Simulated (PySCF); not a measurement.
**One shape, several levels: CH7NOSi (SMILES CO[SiH2]N)**

Aim: a comparison of 6 runs (HF/STO-3G, HF/def2-SVP, B3LYP/6-31G*, B2PLYP/6-311G**, PBE/pcseg-2, CCSD/cc-pVDZ) of CH7NOSi. The job is set up through a Python script.

The results are computed with PySCF 2.14.0.

## (1) The structure to begin with

The species is CH7NOSi (11 atoms), meant as a singlet with charge 0. As SMILES, `CO[SiH2]N`. The coordinates come from a PBE0-D4/def2-TZVP relaxation. This is one conformer, not always the lowest.

Bond lengths: C1–O2 1.407 Å, O2–Si3 1.648 Å, Si3–N4 1.701 Å, C1–H5 1.097 Å, C1–H6 1.091 Å, C1–H7 1.097 Å, Si3–H8 1.488 Å, Si3–H9 1.488 Å, N4–H10 1.007 Å, N4–H11 1.007 Å. Some angles: C1–O2–Si3 122.1°, O2–Si3–N4 112.5°, O2–C1–H5 111.7°, O2–C1–H6 108.5°, O2–C1–H7 111.7°, O2–Si3–H8 108.4°, O2–Si3–H9 108.6°, N4–Si3–H8 108.4°, N4–Si3–H9 108.2°, Si3–N4–H10 120.7°.

## (2) Energy and gradient at HF/STO-3G (run 1)

input.py reads:

```python
# CO[SiH2]N
import pyscf.grad
from pyscf import gto, scf

mol = gto.M(
    atom='''
C       -0.655300       1.711900       0.500200
O       -0.610600       0.508700      -0.227100
Si       0.533800      -0.642700       0.054300
N        0.344700      -2.006900      -0.943700
H        0.258400       2.302900       0.362300
H       -1.501500       2.301200       0.142400
H       -0.790700       1.531800       1.573800
H        0.421900      -1.079900       1.472300
H        1.874600      -0.055000      -0.212100
H       -0.403400      -2.661100      -0.783300
H        0.593600      -1.968000      -1.918400
''',
    basis='sto-3g',
    verbose=4,
    max_memory=1860,
)

hf = scf.RHF(mol)
hf.conv_tol = 1e-10
hf.kernel()
if not hf.converged:
    hf = hf.newton().run(hf.mo_coeff, hf.mo_occ)

e_tot = hf.e_tot
print(f'total energy: {e_tot:.8f} hartree')
grad = hf.Gradients().kernel()
dip = hf.dip_moment()
pop, q = hf.mulliken_pop()
```

Started as:

```
$ OMP_NUM_THREADS=1 python input.py
```

The program printed:

```text
PySCF version 2.14.0

[... 63 lines left out ...]
converged SCF energy = -454.689913135835
total energy: -454.68991314 hartree
[... 11 lines left out ...]
Dipole moment(X, Y, Z, Debye):  0.07288,  0.10290,  0.13354
[... 43 lines left out ...]
charge of   10H =      0.15827
```

Run time: 3.6 s. Hardware: 1 thread of Intel Xeon at 2.50GHz (Skylake/Cascade Lake), shared host; peak memory 0.12 GiB.

## (3) Energy and forces at HF/def2-SVP (run 2)

calc.py reads:

```python
import pyscf.grad
from pyscf import gto

molecule = gto.Mole()
molecule.atom = [
    ('C', (-0.655300, 1.711900, 0.500200)),
    ('O', (-0.610600, 0.508700, -0.227100)),
    ('Si', (0.533800, -0.642700, 0.054300)),
    ('N', (0.344700, -2.006900, -0.943700)),
    ('H', (0.258400, 2.302900, 0.362300)),
    ('H', (-1.501500, 2.301200, 0.142400)),
    ('H', (-0.790700, 1.531800, 1.573800)),
    ('H', (0.421900, -1.079900, 1.472300)),
    ('H', (1.874600, -0.055000, -0.212100)),
    ('H', (-0.403400, -2.661100, -0.783300)),
    ('H', (0.593600, -1.968000, -1.918400)),
]
molecule.max_memory = 1860
molecule.spin = 0
molecule.basis = 'def2-svp'
molecule.verbose = 3
molecule.charge = 0
molecule.build()

hf = molecule.RHF()
hf.conv_tol = 1e-10
hf.kernel()
if not hf.converged:
    hf = hf.newton().run(hf.mo_coeff, hf.mo_occ)

e_final = hf.e_tot
print('Final energy', e_final)
grad = hf.Gradients().kernel()
hf.analyze()
```

Started as:

```
$ OMP_NUM_THREADS=1 python calc.py
```

The program printed:

```text
converged SCF energy = -460.023910428061
[... 20 lines left out ...]
MO #11  energy= -0.916005675707225 occ= 2
[... 11 lines left out ...]
MO #23  energy= 0.186929864235675  occ= 0
[... 11 lines left out ...]
MO #35  energy= 0.614648580070822  occ= 0
[... 11 lines left out ...]
MO #47  energy= 0.975111937496904  occ= 0
[... 11 lines left out ...]
MO #59  energy= 1.54178925301225   occ= 0
[... 11 lines left out ...]
MO #71  energy= 2.05745960025249   occ= 0
[... 11 lines left out ...]
MO #83  energy= 2.95386160639788   occ= 0
[... 11 lines left out ...]
MO #95  energy= 3.76135167067816   occ= 0
[... 12 lines left out ...]
Dipole moment(X, Y, Z, Debye): -0.30557,  0.21019, -0.11263
```

Run time: 23 s. Hardware: 1 thread of Intel Xeon at 2.50GHz (Skylake/Cascade Lake), shared host; peak memory 0.2 GiB.

## (4) Energy and forces at B3LYP/6-31G(d) (Cartesian functions) (run 3)

calc.py reads:

```python
from pyscf import gto, dft

mol = gto.Mole()
mol.atom = '''
C   -0.655300   1.711900   0.500200
O   -0.610600   0.508700  -0.227100
Si   0.533800  -0.642700   0.054300
N    0.344700  -2.006900  -0.943700
H    0.258400   2.302900   0.362300
H   -1.501500   2.301200   0.142400
H   -0.790700   1.531800   1.573800
H    0.421900  -1.079900   1.472300
H    1.874600  -0.055000  -0.212100
H   -0.403400  -2.661100  -0.783300
H    0.593600  -1.968000  -1.918400
'''
mol.cart = True
mol.basis = '6-31g*'
mol.verbose = 4
mol.max_memory = 1860
mol.spin = 0
mol.build()

ks = dft.RKS(mol, xc='b3lyp')
ks.grids.level = 5
ks.conv_tol = 1e-10
ks.kernel()
if not ks.converged:
    ks = ks.newton().run(ks.mo_coeff, ks.mo_occ)

e_tot = ks.e_tot
print('E = %.10f Eh' % e_tot)
grad = ks.nuc_grad_method().kernel()
ks.analyze()
```

Started as:

```
$ OMP_NUM_THREADS=1 python calc.py
```

The program printed:

```text
PySCF version 2.14.0

[... 98 lines left out ...]
Two-electron Energy =                  351.960913939469776
[... 11 lines left out ...]
MO #8   energy= -3.64804158890572  occ= 2
[... 9 lines left out ...]
MO #18  energy= -0.341261005379407 occ= 2
[... 9 lines left out ...]
MO #28  energy= 0.172065548583044  occ= 0
[... 9 lines left out ...]
MO #38  energy= 0.591992887678899  occ= 0
[... 9 lines left out ...]
MO #48  energy= 0.920284665725936  occ= 0
[... 9 lines left out ...]
MO #58  energy= 1.25892572913158   occ= 0
[... 9 lines left out ...]
MO #68  energy= 2.15921334197234   occ= 0
[... 9 lines left out ...]
MO #78  energy= 4.23351598906248   occ= 0
[... 92 lines left out ...]
Dipole moment(X, Y, Z, Debye): -0.39839,  0.00314, -0.32509
```

Wall time 57 s (1 thread of Intel Xeon at 2.50GHz (Skylake/Cascade Lake), shared host); peak memory 0.77 GiB.

Runs 4 to 5 aren't shown in full; the table further down has their settings and results.

## (5) A single-point energy at CCSD/cc-pVDZ (run 6)

run.py reads:

```python
# CO[SiH2]N
from pyscf import gto, scf, cc

mol = gto.M(
    atom='''
C     -1.238338     3.235022     0.945241
O     -1.153867     0.961304    -0.429157
Si     1.008736    -1.214527     0.102612
N      0.651389    -3.792491    -1.783335
H      0.488305     4.351850     0.684648
H     -2.837424     4.348638     0.269097
H     -1.494206     2.894682     2.974051
H      0.797275    -2.040715     2.782244
H      3.542481    -0.103935    -0.400811
H     -0.762316    -5.028750    -1.480222
H      1.121741    -3.718981    -3.625251
''',
    max_memory=1860,
    unit='bohr',
    charge=0,
    verbose=4,
    basis='cc-pvdz',
)

mf = scf.RHF(mol)
mf.conv_tol = 1e-10
mf.kernel()
if not mf.converged:
    mf = mf.newton().run(mf.mo_coeff, mf.mo_occ)

mycc = cc.CCSD(mf, frozen=8)
mycc.kernel()
e_tot = mycc.e_tot
print('Final energy', e_tot)
mf.analyze()
```

Started as:

```
$ OMP_NUM_THREADS=1 python run.py
```

The program printed:

```text
PySCF version 2.14.0

[... 67 lines left out ...]
converged SCF energy = -460.244894479496
[... 39 lines left out ...]
MO #4   energy= -11.2812034646887  occ= 2
[... 12 lines left out ...]
MO #17  energy= -0.530927589157687 occ= 2
[... 12 lines left out ...]
MO #30  energy= 0.299098234843215  occ= 0
[... 12 lines left out ...]
MO #43  energy= 0.857035272022466  occ= 0
[... 12 lines left out ...]
MO #56  energy= 1.31404859336721   occ= 0
[... 12 lines left out ...]
MO #69  energy= 1.91533311515197   occ= 0
[... 12 lines left out ...]
MO #82  energy= 2.45033495377936   occ= 0
[... 12 lines left out ...]
MO #95  energy= 3.59800237348772   occ= 0
[... 109 lines left out ...]
Dipole moment(X, Y, Z, Debye): -0.28897,  0.11328, -0.15927
```

Wall time 30 s (1 thread of Intel Xeon at 2.50GHz (Skylake/Cascade Lake), shared host); peak memory 0.55 GiB.

## (6) The series

| run | level | Cartesian functions | integration grid | task | energy (Eh) | dipole moment (D) of the reference | HOMO energy (eV) | LUMO energy (eV) | wall time |
| --- | --- | --- | --- | --- | --- | --- | --- | --- | --- |
| 1 | HF/STO-3G | no | – | gradient | -454.689913 | 0.18 | -8.43 | 13.11 | 3.6 s |
| 2 | HF/def2-SVP | no | – | gradient | -460.023910 | 0.39 | -11.33 | 4.65 | 23 s |
| 3 | B3LYP/6-31G* (Cartesian functions) | yes | 5 | gradient | -461.835124 | 0.51 | -7.17 | 1.27 | 57 s |
| 4 | B2PLYP/6-311G** | no | 5 | energy | -461.603234 | 0.40 | -9.01 | 2.05 | 54 s |
| 5 | PBE/pcseg-2 | no | 5 | gradient | -461.574940 | 0.53 | -6.39 | -0.33 | 13 min |
| 6 | CCSD/cc-pVDZ | no | – | energy | -460.892986 | 0.35 | -11.25 | 4.73 | 30 s |

## (7) Summary of results

| quantity | value |
| --- | --- |
| run 6: total energy | -460.89299 Eh |
| run 6: dipole moment (Hartree–Fock density) | 0.35 D |
| run 6: HOMO energy (Hartree–Fock orbitals) | -11.25 eV |
| run 6: LUMO energy (Hartree–Fock orbitals) | 4.73 eV |
| run 6: HOMO–LUMO gap (Hartree–Fock orbitals) | 15.98 eV |
| run 6: correlation energy (8 core orbitals frozen) | -648.1 mEh |
| run 6: T1 diagnostic | 0.011 |

In words: Among the runs that give it from their own density at one geometry, the dipole moment runs from 0.18 D (HF/STO-3G) to 0.53 D (PBE/pcseg-2). The two ends differ in method and basis. Among the like runs compared (one geometry, species and surroundings), the HOMO–LUMO gap runs from 6.07 eV (PBE/pcseg-2) to 21.54 eV (HF/STO-3G). Totals of different functionals can't be ranked against each other. In run 1 the basis is minimal, so dipoles, gaps and forces are rough. All runs together took 16 min, the longest 13 min.
